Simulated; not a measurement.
# LuCd3 (Cmcm): the equilibrium volume

Aim: the volume at which the pressure of LuCd3 (Cmcm) vanishes.

Computed with an electronic-structure code (DFT PBEsol, scalar-relativistic, plane waves, PAW, unless a step's input says otherwise).

6 further runs of the same task are left out: 4 that didn't finish, 2 set aside as unsound or not needed.

### 1 Starting point

The structure is orthorhombic, space group Cmcm (No. 63). Conventional cell: a = 7.164 Å, b = 10.552 Å, c = 4.787 Å, α = 90.00°, β = 90.00°, γ = 90.00°. Lu (site symmetry m2m) is surrounded by 12 Cd at 3.14 to 3.61 Å. Around Cd (site symmetry m) lie 7 Cd at 2.96 to 3.23 Å and 4 Lu at 3.16 to 3.26 Å. Cd (site symmetry m2m) is surrounded by 8 Cd at 2.96 to 3.23 Å and 2 Lu at 3.14 Å.

Structure file:

```cif
data_structure
_symmetry_space_group_name_H-M 'Cmcm'
_symmetry_Int_Tables_number 63
_cell_length_a 7.1637
_cell_length_b 10.5519
_cell_length_c 4.7869
_cell_angle_alpha 90.000
_cell_angle_beta 90.000
_cell_angle_gamma 90.000
_cell_volume 361.84
loop_
_atom_site_label
_atom_site_type_symbol
_atom_site_symmetry_multiplicity
_atom_site_Wyckoff_symbol
_atom_site_fract_x
_atom_site_fract_y
_atom_site_fract_z
_atom_site_occupancy
Lu1 Lu 4 c 0.50000 0.86790 0.25000 1
Cd1 Cd 8 g 0.21290 0.09500 0.25000 1
Cd2 Cd 4 c 0.50000 0.32490 0.25000 1
```

### 2 At the starting volume (PBEsol, 4×4×4 mesh)

The input, input.yaml:

```yaml
crystal:
  lattice:
    - [3.58186064, -5.27597036, 0.0]
    - [3.58186064, 5.27597036, 0.0]
    - [0.0, 0.0, 4.78685073]
  atoms:
    - { symbol: Lu, position: [0.6321, 0.3679, 0.25] }
    - { symbol: Lu, position: [0.3679, 0.6321, 0.75] }
    - { symbol: Cd, position: [0.1179, 0.3079, 0.25] }
    - { symbol: Cd, position: [0.8821, 0.6921, 0.75] }
    - { symbol: Cd, position: [0.3079, 0.1179, 0.75] }
    - { symbol: Cd, position: [0.6921, 0.8821, 0.25] }
    - { symbol: Cd, position: [0.1751, 0.8249, 0.25] }
    - { symbol: Cd, position: [0.8249, 0.1751, 0.75] }
basis:
  ecutwfc: 420
kpoints:
  mp_grid: { grid: [4, 4, 4] }
hamiltonian:
  xc: pbesol
scf:
  occupations: { method: gaussian, width: 0.1 }
output:
  forces: true
  stress: true
  eigenvalues: true
```

Run with:

```bash
$ dft run input.yaml --threads 8 --pin off --max-ram 14336MiB --backend cpu --events-out ev --progress --plain --runs-dir out
```

Standard output, cut to the lines that bear on the results:

```text
Warning: RAYON_NUM_THREADS=8 ignored (pool sized by the plan → 8); use --threads N
[...]
Pseudopotentials: kind: paw
Pseudopotential: Lu, paw, valence charge 25, recommended cutoff 420 eV (normal), Lu.paw
Pseudopotential: Cd, paw, valence charge 20, recommended cutoff 420 eV (normal), Cd.paw
Functional definition: PBEsol
[...]
Crystal: 8 atoms, lattice volume = 180.922 Å³
Basis set: ecut = 420 eV, 3561 PW (Γ), exchange–correlation on 90×90×64 points (8 copies of the dense FFT grid, shifted against one another)
Bands: 102, of which v1, the nominal top of the filled ones, is band 85 counted from 1 (84 counted from 0)
Symmetry: 8 space group operations
Space group: Cmcm (ITA 63), of the structure as read, at distance tolerance 5.7e-5 Å
k-points: 21 of 64
[...]
SCF iter   1: F=—  HF=-78329.337612 eV  |F-HF|=—  |Δ(HF+E_count)|=         —  Δρ=5.24e-3  dr2=4.04e-2  ethr=1.77e-3  ⟨swp⟩=5.4  Hψ=9217  notcnv=0  defer=16
[...]
SCF iter   7: F=-78329.322598 eV  HF=-78329.322598 eV  |F-HF|=1.09e-8  |Δ(HF+E_count)|=   9.12e-7  Δρ=5.24e-6  dr2=4.45e-8  ethr=5.88e-11  ⟨swp⟩=11.6  Hψ=15115  notcnv=0
[...]
SCF converged after 7 iterations
Free energy (F): -78329.322598 eV
[...]
E sigma→0 (E₀):  -78329.319375 eV
Entropy (-TS):   -0.006445 eV (-0.806 meV/atom)
Fermi energy:    14.738730 eV
[...]
--- Forces (eV/Å), atoms counted from 1 ---
  atom   1  Lu     0.00000000     0.14255609     0.00000000
  atom   2  Lu     0.00000000    -0.14255609     0.00000000
  atom   3  Cd     0.10634796     0.00140645     0.00000000
  atom   4  Cd    -0.10634796    -0.00140645     0.00000000
  atom   5  Cd     0.10634796    -0.00140645     0.00000000
  atom   6  Cd    -0.10634796     0.00140645     0.00000000
  atom   7  Cd     0.00000000    -0.10161855     0.00000000
  atom   8  Cd     0.00000000     0.10161855     0.00000000
[...]
--- Stress (GPa, compression-positive) ---
       -2.506442       0.000000       0.000000
        0.000000      -2.205504       0.000000
        0.000000       0.000000      -3.199123
  P = ⅓ Tr σ = -2.6370 GPa (-26.370 kbar)
--- Band table (eV; the first three rows and the last of 21) ---
[...]
```

It took 3 s on 8 threads of Arm Neoverse V2, shared host; peak memory 1.1 GiB.

Result: volume 22.615 Å³/atom, pressure -2.64 GPa, a metal on this mesh.

### 3 Relaxing cell and atoms

input.yaml: that of step 2 with these lines changed.

```diff
@@ -17,3 +17,3 @@
 kpoints:
-  mp_grid: { grid: [4, 4, 4] }
+  mp_grid: { grid: [6, 6, 6] }
 hamiltonian:
@@ -21,3 +21,3 @@
 scf:
-  occupations: { method: gaussian, width: 0.1 }
+  occupations: { method: gaussian, width: 0.05 }
 output:
@@ -26 +26,10 @@
   eigenvalues: true
+  write_density: true
+  write_potential: true
+  elf: true
+  volumetric_format: npy
+relax:
+  adjacent_minimum: "off"
+  f_tol: 0.005
+  max_steps: 80
+  cell: { stress_tol: 0.05 }
```

Run with:

```bash
$ dft run input.yaml --threads 8 --pin off --max-ram 14336MiB --backend cpu --events-out ev --progress --plain --runs-dir out
```

Standard output:

```text
Warning: RAYON_NUM_THREADS=8 ignored (pool sized by the plan → 8); use --threads N
Engine: dft, aarch64-unknown-linux-gnu
[... 4 set-up lines as earlier in the session ...]
  exchange = pbesol_x
  correlation = pbesol_c
Crystal: 8 atoms, lattice volume = 180.922 Å³
Basis set: ecut = 420 eV, 3561 PW (Γ), exchange–correlation on 90×90×64 points (8 copies of the dense FFT grid, shifted against one another)
Bands: 102, of which v1, the nominal top of the filled ones, is band 85 counted from 1 (84 counted from 0)
[... 2 set-up lines as earlier in the session ...]
k-points: 52 of 216
Non-local potential: Lu, projectors of the file, l = 0: 3, l = 1: 2, l = 2: 2, l = 3: 3
Non-local potential: Cd, projectors of the file, l = 0: 3, l = 1: 2, l = 2: 2, l = 3: 1
PAW form: soft (Blöchl's): semilocal exchange-correlation on the pseudo side does not see the compensation charge
PAW frozen core: Lu, regenerated for the run's functional, and the local potential with it (the file was generated under x = pbe(κ = 0.804, μ = 0.2195149727645171), c = pbe(β = 0.06672455060314922))
PAW frozen core: Cd, regenerated for the run's functional, and the local potential with it (the file was generated under x = pbe(κ = 0.804, μ = 0.2195149727645171), c = pbe(β = 0.06672455060314922))
PAW one-centre angular grid: Lu, 590 points (default); XC on 64 Gauss nodes
PAW one-centre angular grid: Cd, 590 points (default); XC on 64 Gauss nodes
Initial density: superposition of atomic densities (neutral atoms: chi_scale 0, normalization atom), corrected by the library's trained network
Initial wavefunctions: pseudopotential atomic-orbital guess
Functional: x = pbesol(κ = 0.804, μ = 0.12345679012345678), c = pbesol(β = 0.046)
SCF iter   1: F=—  HF=-78329.305158 eV  |F-HF|=—  |Δ(HF+E_count)|=         —  Δρ=5.13e-3  dr2=3.80e-2  ethr=1.77e-3  ⟨swp⟩=5.1  Hψ=22768  notcnv=0  defer=48
preconditioner: auto → Kerker (q_TF=auto, 2.700 Å⁻¹)  [metal: Δε(μ)=0.043 eV  Ē_g=12.494 eV  σ=0.050 eV  W_gap=0.41  n_scr=58 (ndim 8)  ℏωp=30.0 eV  f_vac=0.000  D(μ)=2.39/eV (n_scr^D=8)]
SCF iter   2: F=—  HF=-78329.292000 eV  |F-HF|=—  |Δ(HF+E_count)|=   1.32e-2  Δρ=1.76e-3  dr2=5.31e-3  ethr=2.23e-5  ⟨swp⟩=2.5  Hψ=11372  notcnv=0  defer=420
SCF iter   3: F=—  HF=-78329.291143 eV  |F-HF|=—  |Δ(HF+E_count)|=   8.57e-4  Δρ=7.13e-4  dr2=9.90e-4  ethr=3.12e-6  ⟨swp⟩=2.1  Hψ=8564  notcnv=0  defer=420
SCF iter   4: F=—  HF=-78329.290984 eV  |F-HF|=—  |Δ(HF+E_count)|=   1.59e-4  Δρ=4.47e-4  dr2=4.20e-4  ethr=5.83e-7  ⟨swp⟩=3.0  Hψ=10188  notcnv=0  defer=420
SCF iter   5: F=—  HF=-78329.290844 eV  |F-HF|=—  |Δ(HF+E_count)|=   1.40e-4  Δρ=1.57e-4  dr2=6.28e-5  ethr=2.47e-7  ⟨swp⟩=2.1  Hψ=8490  notcnv=0  defer=420
SCF iter   6: F=—  HF=-78329.290863 eV  |F-HF|=—  |Δ(HF+E_count)|=   1.87e-5  Δρ=1.38e-4  dr2=2.83e-5  ethr=3.70e-8  ⟨swp⟩=2.2  Hψ=9470  notcnv=0  defer=420
SCF iter   7: F=—  HF=-78329.290854 eV  |F-HF|=—  |Δ(HF+E_count)|=   8.61e-6  Δρ=3.03e-5  dr2=1.73e-6  ethr=1.66e-8  ⟨swp⟩=2.0  Hψ=8887  notcnv=0  defer=420
SCF iter   8: F=-78329.290853 eV  HF=-78329.290853 eV  |F-HF|=2.48e-8  |Δ(HF+E_count)|=   5.88e-7  Δρ=4.57e-6  dr2=5.02e-8  ethr=5.88e-11  ⟨swp⟩=16.8  Hψ=61890  notcnv=0
SCF 1 converged in 8 iterations: F = -78329.290853 eV  dr2 = 5.02e-8
relax step   1: F+E_penalty+E_count = -78329.29085327 eV  Δ(F+E_penalty+E_count) = +0.000e0 eV  max|allowed force component| = 1.490e-1 eV/Å  Δτ_max = 0.0000 Å  P = -2.522 GPa  Ω = 180.922 Å³  (8 SCF iters, dr2 threshold 1.00e-7 eV, accepted)
[... from here on, the SCF cycles and remarks between the steps are left out ...]
relax step   2: F+E_penalty+E_count = -78329.32539616 eV  Δ(F+E_penalty+E_count) = -3.454e-2 eV  max|allowed force component| = 1.936e-1 eV/Å  Δτ_max = 0.0558 Å  P = +2.104 GPa  Ω = 169.179 Å³  energy of the carried Pulay correction = +3.314e-3 eV  (10 SCF iters, dr2 threshold 8.00e-7 eV, accepted)
relax step   3: F+E_penalty+E_count = -78329.36318419 eV  Δ(F+E_penalty+E_count) = -3.779e-2 eV  max|allowed force component| = 1.982e-2 eV/Å  Δτ_max = 0.0234 Å  P = -0.159 GPa  Ω = 174.301 Å³  energy of the carried Pulay correction = +1.841e-3 eV  (9 SCF iters, dr2 threshold 8.00e-7 eV, accepted)
relax step   4: F+E_penalty+E_count = -78329.36290605 eV  Δ(F+E_penalty+E_count) = +2.781e-4 eV  max|allowed force component| = 1.681e-2 eV/Å  Δτ_max = 0.0145 Å  P = +0.116 GPa  Ω = 173.608 Å³  energy of the carried Pulay correction = +2.038e-3 eV  (7 SCF iters, dr2 threshold 8.41e-8 eV, rejected (line search))
relax step   5: F+E_penalty+E_count = -78329.36367559 eV  Δ(F+E_penalty+E_count) = -4.914e-4 eV  max|allowed force component| = 6.291e-3 eV/Å  Δτ_max = 0.0097 Å  P = -0.004 GPa  Ω = 173.953 Å³  energy of the carried Pulay correction = +1.940e-3 eV  (11 SCF iters, accepted)
relax step   6: F+E_penalty+E_count = -78329.36373700 eV  Δ(F+E_penalty+E_count) = -6.141e-5 eV  max|allowed force component| = 8.197e-4 eV/Å  Δτ_max = 0.0026 Å  P = +0.003 GPa  Ω = 173.910 Å³  energy of the carried Pulay correction = +1.952e-3 eV  (8 SCF iters, dr2 threshold 2.47e-9 eV, accepted)
relax step   7: F+E_penalty+E_count = -78329.36175237 eV  Δ(F+E_penalty+E_count) = +1.985e-3 eV  max|allowed force component| = 8.879e-4 eV/Å  Δτ_max = 0.0000 Å  P = +0.003 GPa  Ω = 173.910 Å³  stress off target by 1.82e-2 GPa  SCF on the basis re-selected at this cell (its energy is not comparable with the rows above)  (7 SCF iters)
basis re-selected at this cell: Δ(F+E_penalty+E_count) = +1.985e-3 eV, ΔP = +0.000 GPa vs the last step (what re-selecting the basis moved, of the pressure what is left beyond the Pulay correction that the steps carried, after the strain that the cell walked since its last selection, with what the two solves' SCF thresholds leave and, on support functions, any second-order correction that the steps lacked; it is no measure of the basis error at this ecutwfc). This SCF's stress stands 1.82e-2 GPa from its target on what of the cell is left free (relax.cell.stress_tol is 5.00e-2 GPa) and its largest allowed force component is 8.88e-4 eV/Å (relax.f_tol is 5.00e-3 eV/Å): within both
SCF converged after 7 iterations
Free energy (F): -78329.361752 eV
Harris-Foulkes:  -78329.361752 eV  (|F-HF|=2.91e-11)
Internal energy: -78329.358098 eV  (E = F + TS)
E sigma→0 (E₀):  -78329.359925 eV
Entropy (-TS):   -0.003655 eV (-0.457 meV/atom)
Fermi energy:    15.434428 eV
--- Per-component energies (eV) ---
  E_band       = -2178.493392
  E_kinetic    = 3869.172591
  E_local      = -29910.916506  (includes V_loc(G=0)·N_el)
  E_nonlocal   = 1370.209879
  E_hartree    = 13430.101690
  E_xc         = -1492.380374
  E_vxc        = -1850.200491  (∫ρ·V_xc dr)
  E_paw        = -38580.136728  (= ΣΔE_a)
  E_vpaw       = -2516.962399  (= ΣTr[D̂ρ^β])
  E_aug_tail   = 0.000137  (compensation charges beyond the density's cutoff)
  E_ewald      = -27019.844880
  E_core_change = 4.436093  (= ΣΔE_core)
  E_smearing   = -0.003655  (= −TS)
  E_closure    = 0.000000  (closes the sum)
  Σ components = -78329.361752   (vs F -78329.361752, Δ=0.00e0)
--- Forces (eV/Å), atoms counted from 1 ---
  atom   1  Lu    -0.00000000    -0.00022747     0.00000000
  atom   2  Lu     0.00000000     0.00022747     0.00000000
  atom   3  Cd     0.00088794    -0.00031235     0.00000000
  atom   4  Cd    -0.00088794     0.00031235     0.00000000
  atom   5  Cd     0.00088794     0.00031235     0.00000000
  atom   6  Cd    -0.00088794    -0.00031235    -0.00000000
  atom   7  Cd    -0.00000000    -0.00076086    -0.00000000
  atom   8  Cd     0.00000000     0.00076086     0.00000000
  max |Σ_I F_I| component: 6.94e-18 eV/Å
--- Stress (GPa, compression-positive) ---
        0.004126       0.000000      -0.000000
        0.000000       0.018199       0.000000
       -0.000000       0.000000      -0.012515
  P = ⅓ Tr σ = 0.0033 GPa (0.033 kbar)
--- Band table (eV; the first three rows and the last of 52) ---
  k-point 0: bands = ["-87.2874", "-87.2873", "-87.2260", "-87.2253", "-87.2251", "-87.2243", "-48.3776", "-48.3758", "-48.3758", "-48.3741", "-48.3418", "-48.3413", "-48.3128", "-48.3076", "-48.3020", "-48.3015", "-48.3010", "-48.2979", "-48.2966", "-48.2919", "-48.2904", "-48.2847", "-48.2808", "-48.2776", "-41.0278", "-41.0215", "-11.7612", "-11.7456", "-11.7308", "-11.7289", "-11.6865", "-11.6291", "6.0120", "6.0267", "6.0847", "6.0886", "6.1070", "6.2410", "6.2416", "6.2890", "6.3619", "6.3679", "6.4414", "6.4625", "6.6289", "6.7670", "6.7760", "6.8435", "6.8507", "6.9056", "6.9569", "6.9651", "6.9672", "6.9807", "7.0413", "7.0920", "7.1790", "7.1848", "7.1999", "7.2012", "7.2358", "7.4038", "7.5423", "10.1859", "10.1890", "10.1950", "10.1982", "10.2007", "10.2022", "10.2049", "10.2068", "10.2124", "10.2148", "10.2154", "10.2172", "10.2195", "10.2201", "11.8979", "12.0644", "12.1235", "12.4927", "12.8359", "13.8846", "14.4778", "16.3048", "16.3168", "16.5049", "17.2003", "17.4525", "17.4820", "18.1842", "18.5025", "18.9003", "18.9525", "19.6235", "19.9673", "20.5897", "20.7951", "20.8786", "21.1348", "21.2957", "22.2962"]
[... 3 lines left out ...]
--- Relaxed structure (6 steps of the walk, 5 accepted, 1 SCFs on fresh bases) ---
  F+E_penalty+E_count = -78329.36175237 eV   max|allowed force component| = 8.879e-4 eV/Å   (the final SCF, on the basis selected at the relaxed cell)
  cell:  # Å, volume = 173.9104 Å³
    - [3.53646430085453, -5.203564663071316, 0.0]
    - [3.53646430085453, 5.203564663071316, 0.0]
    - [0.0, 0.0, 4.725254570975324]
  atoms:
    - { symbol: Lu, position: [0.6284580172997973, 0.37154198270020256, 0.25000000000000006] }
    - { symbol: Lu, position: [0.37154198270020256, 0.6284580172997973, 0.7500000000000002] }
    - { symbol: Cd, position: [0.1166480833508526, 0.3101768583202171, 0.25000000000000006] }
    - { symbol: Cd, position: [0.8833519166491474, 0.689823141679783, 0.7500000000000002] }
    - { symbol: Cd, position: [0.3101768583202171, 0.1166480833508526, 0.7500000000000002] }
    - { symbol: Cd, position: [0.689823141679783, 0.8833519166491474, 0.25000000000000006] }
    - { symbol: Cd, position: [0.17900860136935803, 0.8209913986306419, 0.25000000000000006] }
    - { symbol: Cd, position: [0.8209913986306419, 0.17900860136935803, 0.7500000000000002] }
```

Wall time 73 s (8 threads of Arm Neoverse V2, shared host); peak memory 1.4 GiB.

The steps of the relaxation:

```csv
step,energy from step 1 (meV/atom),largest force component (eV/Å),pressure (GPa),volume (Å³/atom)
1,0.0,0.149,-2.52,22.615
2,-4.3,0.194,2.10,21.147
3,-9.0,0.020,-0.16,21.788
4,-9.0,0.017,0.12,21.701
5,-9.1,0.006,0.00,21.744
6,-9.1,0.001,0.00,21.739
7,-8.9,0.001,0.00,21.739
```

Step 1 is the start. Step 4 was tried and not accepted. Step 7 repeats the geometry before it on a plane-wave basis chosen anew for the final cell, which shifts the energy by +0.2 meV/atom.

Read off: volume 21.739 Å³/atom, pressure 0.00 GPa, no gap.

### 4 The cell, before and after

The cell before and after:

| cell as typed | before | after | change |
| --- | --- | --- | --- |
| a (Å) | 6.377 | 6.292 | -1.3 % |
| b (Å) | 6.377 | 6.292 | -1.3 % |
| c (Å) | 4.787 | 4.725 | -1.3 % |
| γ (°) | 111.65 | 111.60 | -0.06° |
| volume (Å³/atom) | 22.615 | 21.739 | -3.9 % |
| shortest distance (Å) | 2.961 | 2.931 | -1.0 % |
| space group | Cmcm | Cmcm | same |

### 5 What came out

| quantity | value |
| --- | --- |
| volume | 21.739 Å³/atom |
| pressure | 0.00 GPa |
| conventional cell | a = 7.073 Å, b = 10.407 Å, c = 4.725 Å, α = 90.00°, β = 90.00°, γ = 90.00° |
| gap on the mesh | none (metal) |

In words: From the first run shown, the volume went from 22.62 to 21.74 Å³/atom (-3.9 %) in 2 runs, where the pressure is zero within 0.01 GPa. Spin–orbit coupling is left out, though the cell holds Lu; it splits the 4f levels.
